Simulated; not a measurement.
# C2H2BCl: short molecular-dynamics run

How does C2H2BCl move over a short run? Wanted for C2H2BCl: a short molecular-dynamics run.

Program: an electronic-structure code through its Python package. Level of theory: PBE0+D3(BJ)/6-31G*. These are calculated values, not measurements.

### Step 1. The system

Bond lengths: C1–C2 1.166 Å, C2–B3 1.522 Å, B3–Cl4 1.768 Å, C1–H5 1.107 Å, B3–H6 1.211 Å. Angles: C1–C2–B3 178.2°, C2–C1–H5 174.9°, C2–B3–Cl4 122.3°, C2–B3–H6 118.0°, Cl4–B3–H6 119.7°.

No structure file is read: the coordinates are typed or built in the script.

### Step 2. The script

The input, run_md.py:

```python
import warnings

import dft as az
from ase import Atoms
import numpy as np


def main() -> None:
    warnings.simplefilter("ignore", az.DeckWarning)

    atoms = Atoms(["C", "C", "B", "Cl", "H", "H"], positions=[
        (0.1242, 1.2519, -0.9979),
        (0.0666, 0.3672, -0.2401),
        (0.0304, -0.8077, 0.7272),
        (-1.0359, -2.1972, 0.4862),
        (0.0824, 2.1034, -1.704),
        (0.7744, -0.7814, 1.6824),
    ])
    mol = az.Crystal.molecule_from_ase(atoms)

    job = mol.calculation().basis(gaussian="6-31G*").functional("pbe0", dispersion="d3bj")
    symbols = [site.symbol for site in mol.cartesian_sites]
    start = np.array([site.position_ang for site in mol.cartesian_sites], dtype=float)
    rep = job.relax(force_tolerance=0.02).run(threads=1, pin="off").report
    end = np.array(rep["positions_ang"])
    minimum = az.Crystal.molecule()
    for symbol, place in zip(symbols, end):
        minimum = minimum.atom(symbol, place.tolist())

    job = (
        minimum.calculation()
        .basis(gaussian="6-31G*")
        .functional("pbe0", dispersion="d3bj")
        .md("nve", timestep=0.25, steps=20, temperature=800, initial_velocities="maxwell_boltzmann", seed=30)
    )
    frames = []
    outcome = job.session().plan().execute(on_event=lambda e: frames.append(e["data"]) if e["event"] == "md_step" else None)
    print("t (fs)   E_pot (eV)      E_kin (eV)   T (K)   d(0-1) (A)")
    for f in frames[::2]:
        xyz = np.array(f["positions_ang"])
        print(f"{f['time_fs']:6.2f} {f['lagrangian_ev']:14.5f} {f['e_kin_ev']:10.5f} {f['temperature_k']:8.1f} {np.linalg.norm(xyz[0] - xyz[1]):9.4f}")
    kept = np.array([f["conserved_ev"] for f in frames])
    print(f"conserved energy moves by at most {1000 * np.ptp(kept):.3f} meV")


if __name__ == "__main__":
    main()
```

### Step 3. The run

On the command line:

```console
python run_md.py
```

The program printed:

```text
t (fs)   E_pot (eV)      E_kin (eV)   T (K)   d(0-1) (A)
  0.00   -15296.39502    0.41363    800.0    1.2148
  0.50   -15296.37832    0.39698    767.8    1.2228
  1.00   -15296.33256    0.35144    679.7    1.2305
  1.50   -15296.27162    0.29081    562.5    1.2372
  2.00   -15296.21527    0.23475    454.0    1.2427
  2.50   -15296.18098    0.20058    387.9    1.2467
  3.00   -15296.17591    0.19541    377.9    1.2491
  3.50   -15296.19433    0.21360    413.1    1.2498
  4.00   -15296.22177    0.24080    465.7    1.2491
  4.50   -15296.24277    0.26164    506.0    1.2469
  5.00   -15296.24722    0.26607    514.6    1.2436
conserved energy moves by at most 0.984 meV
```

It took 59 s on 1 thread of Arm Neoverse V1, shared host; peak memory 0.21 GiB.

Lines on the test bed's own set-up are left out of the output.

### Step 4. The runs side by side

One row for each of the 2 runs:

```
run  kind of run  energy from run 1 (eV)  SCF cycles in all  CPU time (s)
  1   relaxation                  0.0000                 59            13
  2     dynamics                  0.1478                170            45
```

### Step 5. The relaxation of run 1, step by step

The steps of the relaxation:

```csv
step,E - E(step 1) (eV),largest force component (eV/Å)
1,0.0000,5.6409
2,-0.1871,0.2517
3,-0.1858,0.2986
4,-0.1973,0.0793
5,-0.1983,0.0121
```

Step 1 is the start. Step 3 was tried and not accepted.

Before: Bond lengths: C1–C2 1.166 Å, C2–B3 1.522 Å, B3–Cl4 1.768 Å, C1–H5 1.107 Å, B3–H6 1.211 Å. Angles: C1–C2–B3 178.2°, C2–C1–H5 174.9°, C2–B3–Cl4 122.3°, C2–B3–H6 118.0°, Cl4–B3–H6 119.7°.

After: Bond lengths: C1–C2 1.215 Å, C2–B3 1.506 Å, B3–Cl4 1.751 Å, C1–H5 1.069 Å, B3–H6 1.192 Å. Angles: C1–C2–B3 178.3°, C2–C1–H5 179.3°, C2–B3–Cl4 120.4°, C2–B3–H6 122.3°, Cl4–B3–H6 117.4°.

### Step 6. Frames and traces

Step by step:

```
time (fs)  T (K)  change of potential energy (meV/atom)  change of conserved energy (meV/atom)  mean square move (Å²)
      0.0    800                                    0.0                                   0.00                 0.0000
      0.2    792                                    0.7                                   0.00                 0.0000
      0.5    768                                    2.8                                   0.01                 0.0002
      0.8    729                                    6.1                                   0.02                 0.0004
      1.0    680                                   10.4                                   0.04                 0.0007
      1.2    622                                   15.4                                   0.07                 0.0011
      1.5    562                                   20.6                                   0.10                 0.0014
      1.8    505                                   25.6                                   0.12                 0.0019
      2.0    454                                   30.0                                   0.14                 0.0023
      2.2    414                                   33.4                                   0.16                 0.0027
      2.5    388                                   35.7                                   0.16                 0.0031
      2.8    376                                   36.7                                   0.16                 0.0035
      3.0    378                                   36.5                                   0.15                 0.0039
      3.2    391                                   35.3                                   0.13                 0.0042
      3.5    413                                   33.4                                   0.11                 0.0046
      3.8    439                                   31.2                                   0.09                 0.0050
      4.0    466                                   28.9                                   0.07                 0.0053
      4.2    489                                   26.9                                   0.05                 0.0057
      4.5    506                                   25.4                                   0.04                 0.0061
      4.8    515                                   24.6                                   0.04                 0.0066
      5.0    515                                   24.6                                   0.04                 0.0071
```

Positions (Å) and forces (eV/Å) at 5.0 fs:

```xyz
6

C     0.111    1.292   -1.023   -0.588   -1.292    1.226
C     0.020    0.325   -0.246    0.790    2.037   -1.788
B     0.064   -0.834    0.716   -0.632    0.813    0.059
Cl   -1.008   -2.159    0.498   -0.453   -0.878   -0.307
H     0.043    2.163   -1.682    0.193   -0.782    0.503
H     0.597   -0.808    1.758    0.690    0.101    0.306
```

### Step 7. What came out

| quantity | value |
| --- | --- |
| runs compared | 2 |
| moves of the relaxation of run 1 | 3 |
| energy gained in run 1 | 0.198 eV |
| last largest force component of run 1 | 0.0121 eV/Å |
| length of the run | 20 steps, 5 fs |
| mean temperature, second half | 443 K |
| farthest move | 0.17 Å |
| largest change of the conserved energy | 0.16 meV/atom |

In words: Run 1: After 3 moves the largest shift is 0.051 Å, of atom 1 (C). The temperature swings between 376 and 800 K, with a mean of 443 K in the second half; from a start near a minimum about half of the kinetic energy passes into potential energy. The conserved energy stays within 0.16 meV/atom, so the time step holds. A run of 5 fs is far too short for averages. What to keep in mind:
- The trajectory is only some femtoseconds long, and gives no averages; where the script doesn't relax first, it starts from a rough generated geometry.
- The temperature counts the internal degrees of freedom alone.
